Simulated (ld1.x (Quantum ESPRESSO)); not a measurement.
# Germanium: generating and testing a PAW potential

Do these settings give a usable potential? It is generated, then checked for transferability, scattering, ghosts and hardness.

Method: ld1.x (Quantum ESPRESSO) 7.5, PBE, scalar-relativistic.

## (1) Starting point

Typed settings, in words:

```
element                 : germanium (Ge, Z = 32)
type                    : PAW
frozen core             : [Ne]
valence charge          : 22
reference configuration : 3s2 3p6 3d10 4s2 4p2
partial waves           : 3s (bound): rcut 0.90, rcutus 1.15 bohr; 4s (bound): rcut 0.90, rcutus 1.15 bohr; 3p (bound): rcut 0.90, rcutus 1.05 bohr; 4p (bound): rcut 0.90, rcutus 1.05 bohr; 3d (bound): rcut 1.10, rcutus 1.35 bohr; 3d channel at -0.9 Ry: rcut 1.10, rcutus 1.35 bohr
local potential         : all-electron potential smoothed inside 1.10 bohr (lloc = -2)
core correction         : not asked for
augmentation charge     : PSQ, inside the norm-conserving radii
```

The outer shells as boxes (Hund's rule for the drawing; the calculation is spin-unpolarised):

```
[Ne] core
3s [↑↓]
3p [↑↓][↑↓][↑↓]
3d [↑↓][↑↓][↑↓][↑↓][↑↓]
4s [↑↓]
4p [↑ ][↑ ][  ]
```

An earlier all-electron run gives the scale for the radii.

All-electron outer shells of the reference configuration (PBE, scalar-relativistic, ld1.x):

| shell | level (eV) | outermost node (bohr) | outermost maximum (bohr) |
| --- | --- | --- | --- |
| 2s | -1371.79 | 0.06 | 0.18 |
| 2p | -1198.71 | – | 0.14 |
| 3s | -168.49 | 0.26 | 0.54 |
| 3p | -115.62 | 0.23 | 0.54 |
| 3d | -29.31 | – | 0.50 |
| 4s | -11.73 | 0.77 | 1.75 |
| 4p | -3.90 | 0.82 | 2.22 |

## (2) Generation

Ge.in reads:

```
 &input
   title='Ge', zed=32., rel=1, dft='PBE', iswitch=3,
   config='[Ar] 3d10 4s2 4p2',
   nld=3, rlderiv=1.50, eminld=-14.0, emaxld=5.0, deld=0.04
 /
 &inputp
   pseudotype=3, lpaw=.true., tm=.true., lloc=-2, rcloc=1.10,
   nlcc=.false.,
   which_augfun='PSQ', rmatch_augfun_nc=.true.,
   file_pseudopw='Ge.UPF', file_wfcaegen='ae.wfc', file_wfcncgen='nc.wfc', file_beta='beta', file_chi='chi', file_wfcusgen='us.wfc'
 /
6
3S  1  0   2.00   0.00  0.90  1.15  0.0
4S  2  0   2.00   0.00  0.90  1.15  0.0
3P  2  1   6.00   0.00  0.90  1.05  0.0
4P  3  1   2.00   0.00  0.90  1.05  0.0
3D  3  2  10.00   0.00  1.10  1.35  0.0
3D  3  2   0.00  -0.90  1.10  1.35  0.0
 &test
   configts(1)='3s2 3p6 3d10 4s2 4p2'
 /
```

Launch:

```bash
$ ld1.x < Ge.in > Ge.out
```

Output in Ge.out (without the banner and most projector matrices):

```text
     Program LD1 v.7.5
     --------------------------- All-electron run ----------------------------

     Ge
     scalar relativistic calculation

     atomic number is 32.00
     dft =PBE   lsd =0 sic =0 latt =0  beta=0.20 tr2=1.0E-14
     Exchange-correlation= PBE
                           (   1   4   3   4   0   0   0)
     mesh =1207 r(mesh) = 100.41023 a.u. xmin = -7.00 dx = 0.01250
     1 Ry =  13.60569312 eV, c = 137.03599908

     n l     nl                  e(Ry)          e(Ha)          e(eV)
     1 0     1S 1( 2.00)      -805.6314      -402.8157    -10961.1741
     2 0     2S 1( 2.00)      -100.8250       -50.4125     -1371.7939
     2 1     2P 1( 6.00)       -88.1036       -44.0518     -1198.7111
     3 0     3S 1( 2.00)       -12.3839        -6.1919      -168.4909
     3 1     3P 1( 6.00)        -8.4979        -4.2490      -115.6205
     3 2     3D 1(10.00)        -2.1543        -1.0772       -29.3109
     4 0     4S 1( 2.00)        -0.8622        -0.4311       -11.7311
     4 1     4P 1( 2.00)        -0.2863        -0.1431        -3.8953

     final scf error:  3.0E-15 reached in  36 iterations

     Etot =   -4197.669992 Ry,   -2098.834996 Ha,  -57112.209742 eV

     Ekin =    4273.695468 Ry,    2136.847734 Ha,   58146.589038 eV
     Encl =  -10116.689522 Ry,   -5058.344761 Ha, -137644.573051 eV
     Eh   =    1804.321722 Ry,     902.160861 Ha,   24549.047641 eV
     Exc  =    -158.997660 Ry,     -79.498830 Ha,   -2163.273369 eV

     normalization and overlap integrals

     s(1S/1S) =  1.000000  <r> =   0.0470  <r2> =    0.0030  r(max) =   0.0309
     s(2S/2S) =  1.000000  <r> =   0.2100  <r2> =    0.0520  r(max) =   0.1754
     s(2P/2P) =  1.000000  <r> =   0.1837  <r2> =    0.0414  r(max) =   0.1418
     s(3S/3S) =  1.000000  <r> =   0.6242  <r2> =    0.4495  r(max) =   0.5402
     s(3P/3P) =  1.000000  <r> =   0.6470  <r2> =    0.4929  r(max) =   0.5402
     s(3D/3D) =  1.000000  <r> =   0.7365  <r2> =    0.6969  r(max) =   0.5012
     s(4S/4S) =  1.000000  <r> =   2.1162  <r2> =    5.1841  r(max) =   1.7494
     s(4P/4P) =  1.000000  <r> =   2.8993  <r2> =   10.0650  r(max) =   2.2184

     ------------------------ End of All-electron run ------------------------

     --------------------- Generating PAW atomic setup --------------------

      Generating local potential from pseudized AE potential:
      Matching radius rcloc =   1.1000
      Enforcing V''(0)=0 (lloc=-2)

      Local pseudo, rcloc= 1.088 Estimated cut-off energy=    26.66 Ry

      Computing core charge for PAW:

       r > 0.28 : true rho core
       r < 0.28 : rho core = a sin(br)/r    a= 111.55  b=   9.27

      Integrated core pseudo-charge :   4.73
      Wfc-us  3S rcutus= 1.144  Estimated cut-off energy=    42.48 Ry
      Wfc-us  4S rcutus= 1.144  Estimated cut-off energy=    87.77 Ry
      Wfc-us  3P rcutus= 1.061  Estimated cut-off energy=    74.92 Ry
      Wfc-us  4P rcutus= 1.061  Estimated cut-off energy=   140.25 Ry
      Wfc-us  3D rcutus= 1.362  Estimated cut-off energy=    64.14 Ry
      Wfc-us  3D rcutus= 1.362  Estimated cut-off energy=   103.89 Ry

     Required augmentation: PSQ   radius:    1.350000

     Q pseudized with Bessel functions
     Expected ecutrho=     472.7560 due to l1=  1   l2=  2

     Estimated PAW energy = -691.861475 Ryd

     The PAW screened D coefficients
    -4.77855     0.66985     0.00000     0.00000     0.00000     0.00000
     0.66985    -0.56233     0.00000     0.00000     0.00000     0.00000
     0.00000     0.00000    -8.45065    -1.78044     0.00000     0.00000
     0.00000     0.00000    -1.78044    -1.31012     0.00000     0.00000
     0.00000     0.00000     0.00000     0.00000    -3.32026    -1.96761
     0.00000     0.00000     0.00000     0.00000    -1.96761    -1.67694

     The PAW descreened D coefficients (US)
    -5.46075    -3.08655     0.00000     0.00000     0.00000     0.00000
    -3.08655    -3.86975     0.00000     0.00000     0.00000     0.00000
     0.00000     0.00000    -4.89914    -2.49705     0.00000     0.00000
     0.00000     0.00000    -2.49705    -2.26376     0.00000     0.00000
     0.00000     0.00000     0.00000     0.00000     4.94219     2.56647
     0.00000     0.00000     0.00000     0.00000     2.56647     0.47259

     ------------------- End of pseudopotential generation -------------------

     [... the all-electron block is printed once more ...]


     Computing logarithmic derivative in   1.49636
     Computing logarithmic derivative in   1.49636
     Computing the partial wave expansion
     R is outside the sphere for l=    0 j= 0.00
     R is outside the sphere for l=    0 j= 0.00
     R is outside the sphere for l=    1 j= 0.00
     R is outside the sphere for l=    1 j= 0.00
     R is outside the sphere for l=    2 j= 0.00
     R is outside the sphere for l=    2 j= 0.00

     ---------------------- Testing the pseudopotential ----------------------

     Ge
     scalar relativistic calculation

     atomic number is 32.00   valence charge is 22.00
     dft = SLA  PW   PBX  PBC   lsd =0 sic =0 latt =0  beta=0.20 tr2=1.0E-14
     mesh =1207 r(mesh) = 100.41023 xmin = -7.00 dx = 0.01250

     n l     nl             e AE (Ry)        e PS (Ry)    De AE-PS (Ry)
     1 0     3S   1( 2.00)      -12.38385      -12.38366       -0.00019
     2 1     3P   1( 6.00)       -8.49795       -8.49777       -0.00018
     3 2     3D   1(10.00)       -2.15431       -2.15415       -0.00016
     2 0     4S   1( 2.00)       -0.86222       -0.86220       -0.00002
     3 1     4P   1( 2.00)       -0.28630       -0.28628       -0.00002

     eps = 2.4E-15  iter =  6

     Etot =   -4197.669992 Ry,   -2098.834996 Ha,  -57112.209742 eV
     Etotps =  -691.861417 Ry,    -345.930708 Ha,   -9413.254119 eV

     Ekin =     647.270758 Ry,     323.635379 Ha,    8806.567294 eV
     Encl =   -1684.289043 Ry,    -842.144522 Ha,  -22915.919850 eV
     Ehrt =     504.154992 Ry,     252.077496 Ha,    6859.378107 eV
     Ecxc =    -158.998123 Ry,     -79.499062 Ha,   -2163.279671 eV

     ---------------------- End of pseudopotential test ----------------------
```

Wall time 1.1 s (1 thread of Neoverse-V1, shared host). (Generation and the later configuration tests together.)

Partial waves on a coarse radial grid (AE all-electron, PS pseudo):

| r (bohr) | 3s AE | 3s PS |
| --- | --- | --- |
| 0.068 | -0.1178 | 0.2868 |
| 0.135 | -0.7545 | 0.5552 |
| 0.202 | -0.4999 | 0.7966 |
| 0.270 | 0.1295 | 1.0027 |
| 0.338 | 0.7264 | 1.1614 |
| 0.405 | 1.1350 | 1.2666 |
| 0.473 | 1.3543 | 1.3201 |
| 0.540 | 1.4174 | 1.3231 |
| 0.608 | 1.3760 | 1.2810 |
| 0.675 | 1.2737 | 1.2033 |
| 0.742 | 1.1411 | 1.0992 |
| 0.810 | 0.9963 | 0.9769 |
| 0.878 | 0.8544 | 0.8482 |
| 0.945 | 0.7246 | 0.7238 |
| 1.013 | 0.6065 | 0.6069 |
| 1.080 | 0.5048 | 0.5049 |
| 1.148 | 0.4161 | 0.4161 |
| 1.215 | 0.3421 | 0.3421 |
| 1.283 | 0.2791 | 0.2791 |
| 1.350 | 0.2276 | 0.2276 |
| 1.418 | 0.1844 | 0.1844 |
| 1.485 | 0.1494 | 0.1494 |
| 1.553 | 0.1205 | 0.1205 |
| 1.620 | 0.0972 | 0.0972 |
| 1.688 | 0.0780 | 0.0780 |
| 1.755 | 0.0628 | 0.0628 |

## (3) Testing the new file in other configurations

Ge.test.in reads:

```
 &input
   title='Ge', zed=32., rel=1, dft='PBE', iswitch=2,
   config='[Ar] 3d10 4s2 4p2'
 /
 &test
   file_pseudo='Ge.UPF', nconf=8,
   configts(1)='3s2 3p6 3d10 4s2 4p2',
   configts(2)='3s2 3p6 3d10 4s2 4p1',
   configts(3)='3s2 3p6 3d10 4s2 4p0',
   configts(4)='3s2 3p6 3d10 4s1 4p0',
   configts(5)='3s2 3p6 3d10 4s1 4p2',
   configts(6)='3s2 3p6 3d9 4s2 4p2',
   configts(7)='3s2 3p6 3d10 4s2 4p1.5',
   configts(8)='3s2 3p6 3d10 4s1 4p3'
 /
```

Launch:

```bash
$ ld1.x < Ge.test.in > Ge.test.out
```

Ge.test.out, the pseudopotential blocks:

```text
     ---------------------- Testing the pseudopotential ----------------------

     Ge
     scalar relativistic calculation

     atomic number is 32.00   valence charge is 22.00
     dft =SLA  PW   PBX  PBC   lsd =0 sic =0 latt =0  beta=0.20 tr2=1.0E-14
     mesh =1207 r(mesh) = 100.41023 xmin = -7.00 dx = 0.01250

     n l     nl             e AE (Ry)        e PS (Ry)    De AE-PS (Ry)
     1 0     3S   1( 2.00)      -12.38385      -12.38366       -0.00019
     2 1     3P   1( 6.00)       -8.49795       -8.49777       -0.00018
     3 2     3D   1(10.00)       -2.15431       -2.15415       -0.00016
     2 0     4S   1( 2.00)       -0.86222       -0.86220       -0.00002
     3 1     4P   1( 2.00)       -0.28630       -0.28628       -0.00002

     eps = 2.3E-15  iter =  6

     Etot =   -4197.669992 Ry,   -2098.834996 Ha,  -57112.209742 eV
     Etotps =  -691.861417 Ry,    -345.930708 Ha,   -9413.254119 eV

     Ekin =     647.270758 Ry,     323.635379 Ha,    8806.567295 eV
     Encl =   -1684.289043 Ry,    -842.144522 Ha,  -22915.919850 eV
     Ehrt =     504.154992 Ry,     252.077496 Ha,    6859.378107 eV
     Ecxc =    -158.998123 Ry,     -79.499062 Ha,   -2163.279671 eV

     ---------------------- End of pseudopotential test ----------------------
```

7 tests gave no usable energy difference (3s2 3p6 3d10 4s2 4p1; 3s2 3p6 3d10 4s2 4p0; 3s2 3p6 3d10 4s1 4p0; 3s2 3p6 3d10 4s1 4p2; others); the test run stopped with "negative rho".

## (4) Does it scatter like the atom?

Taken from the files of the generation run. The phase is arctan(r·u′/u) with u = r·R, unwrapped, with energies in Ry. A pole is an energy at which the radial function vanishes at the test radius. The pseudo phase is shifted by a multiple of π to meet the all-electron one at the reference energy. Levels narrower than the energy grid can be missing from the poles. The last column is the largest difference on the grid between −1 and +1 Ry.

| channel | radius (bohr) | reference (Ry) | poles AE | poles PS | window around the reference with phases within 0.05 rad (Ry) | largest difference near zero (rad) |
| --- | --- | --- | --- | --- | --- | --- |
| s | 1.50 | -0.86 | -12.24 | -12.24 | the whole range | 0.001 |
| p | 1.50 | -0.29 | -8.27 | -8.27 | the whole range | 0.000 |
| d | 1.50 | -2.15 | -1.62 | -1.62 | the whole range | 0.000 |

Phases (rad) along the scan:

| E (Ry) | s AE | s PS | p AE | p PS |
| --- | --- | --- | --- | --- |
| -14.00 | 1.339 | 1.339 | 1.371 | 1.371 |
| -13.04 | 1.262 | 1.262 | 1.360 | 1.360 |
| -12.08 | -1.652 | -1.652 | 1.346 | 1.346 |
| -11.12 | -1.752 | -1.752 | 1.325 | 1.325 |
| -10.16 | -1.781 | -1.781 | 1.288 | 1.288 |
| -9.20 | -1.803 | -1.803 | 1.147 | 1.147 |
| -8.24 | -1.825 | -1.825 | -1.586 | -1.586 |
| -7.28 | -1.849 | -1.849 | -1.751 | -1.751 |
| -6.32 | -1.879 | -1.879 | -1.799 | -1.799 |
| -5.36 | -1.916 | -1.916 | -1.835 | -1.835 |
| -4.40 | -1.966 | -1.967 | -1.871 | -1.871 |
| -3.44 | -2.039 | -2.039 | -1.914 | -1.914 |
| -2.48 | -2.151 | -2.151 | -1.970 | -1.970 |
| -1.52 | -2.347 | -2.347 | -2.050 | -2.050 |
| -0.56 | -2.723 | -2.723 | -2.177 | -2.177 |
| 0.40 | -3.360 | -3.361 | -2.399 | -2.399 |
| 1.36 | -3.936 | -3.937 | -2.827 | -2.827 |
| 2.32 | -4.249 | -4.250 | -3.484 | -3.485 |
| 3.28 | -4.416 | -4.418 | -4.004 | -4.005 |
| 4.24 | -4.516 | -4.518 | -4.279 | -4.281 |

## (5) Cutoff and ghost test in a Bessel basis

A separate test, outside the generator: the pseudo-atom's Hamiltonian at the reference potential is diagonalised in spherical Bessel functions j_l(qr) that vanish at 20 bohr, with q² up to the cutoff.

All-electron valence levels (Ry): 3s -12.3839, 4s -0.8622, 3p -8.4979, 4p -0.2863, 3d -2.1543. The lowest levels of each channel (Ry) by cutoff; the last column sums, over occupied levels, occupation times the distance from the level at 400 Ry. A positive value at high cutoff is not a bound level.

| cutoff (Ry) | s #1 | s #2 | p #1 | p #2 | d #1 | f #1 | Σ f·Δε (mRy) |
| --- | --- | --- | --- | --- | --- | --- | --- |
| 8 | -10.1786 | -0.4602 | -3.1397 | -0.0505 | -0.0039 | 0.1080 | 59340.1 |
| 18 | -12.0440 | -0.6636 | -6.6894 | -0.1450 | -1.4616 | 0.1080 | 19137.8 |
| 30 | -12.3330 | -0.7382 | -8.0580 | -0.2001 | -2.0046 | 0.1080 | 4659.9 |
| 50 | -12.3827 | -0.8250 | -8.4530 | -0.2320 | -2.1501 | 0.1080 | 497.7 |
| 70 | -12.3832 | -0.8589 | -8.4943 | -0.2513 | -2.1534 | 0.1080 | 109.2 |
| 110 | -12.3838 | -0.8618 | -8.4973 | -0.2848 | -2.1542 | 0.1080 | 9.5 |
| 160 | -12.3839 | -0.8622 | -8.4978 | -0.2860 | -2.1543 | 0.1080 | 1.8 |
| 200 | -12.3839 | -0.8622 | -8.4979 | -0.2863 | -2.1543 | 0.1080 | 0.5 |
| 260 | -12.3839 | -0.8622 | -8.4979 | -0.2863 | -2.1543 | 0.1080 | 0.3 |
| 400 | -12.3839 | -0.8623 | -8.4980 | -0.2863 | -2.1543 | 0.1080 | 0.0 |

The sum stays within 10 mRy from 110 Ry and within 1 mRy from 200 Ry. The sum leaves out empty levels, which can need more. Ghost test: no level below the all-electron spectrum of its channel (s, p, d, f tested).

## (6) Summary of results

| quantity | value |
| --- | --- |
| cutoffs for 10 and 1 mRy, occupied levels | 110 Ry and 200 Ry |
| bound ghosts | none found |
| configuration tests | no usable energy difference |
| largest phase difference near zero energy, channels read | 0.001 rad |
| lowest eigenvalue of the overlap (Bessel basis) | 0.093 (s) |
| density cutoff estimated by the generator | 473 Ry |

**Reading.** The test run broke off, so later configurations gave nothing; no test gave an energy difference. The potential is hard: the looser tolerance needs 110 Ry. No bound ghost shows below the valence levels. Near zero energy the phases of the channels with partial waves agree within 0.001 rad. These are tests on the free atom; a crystal test is still owed.
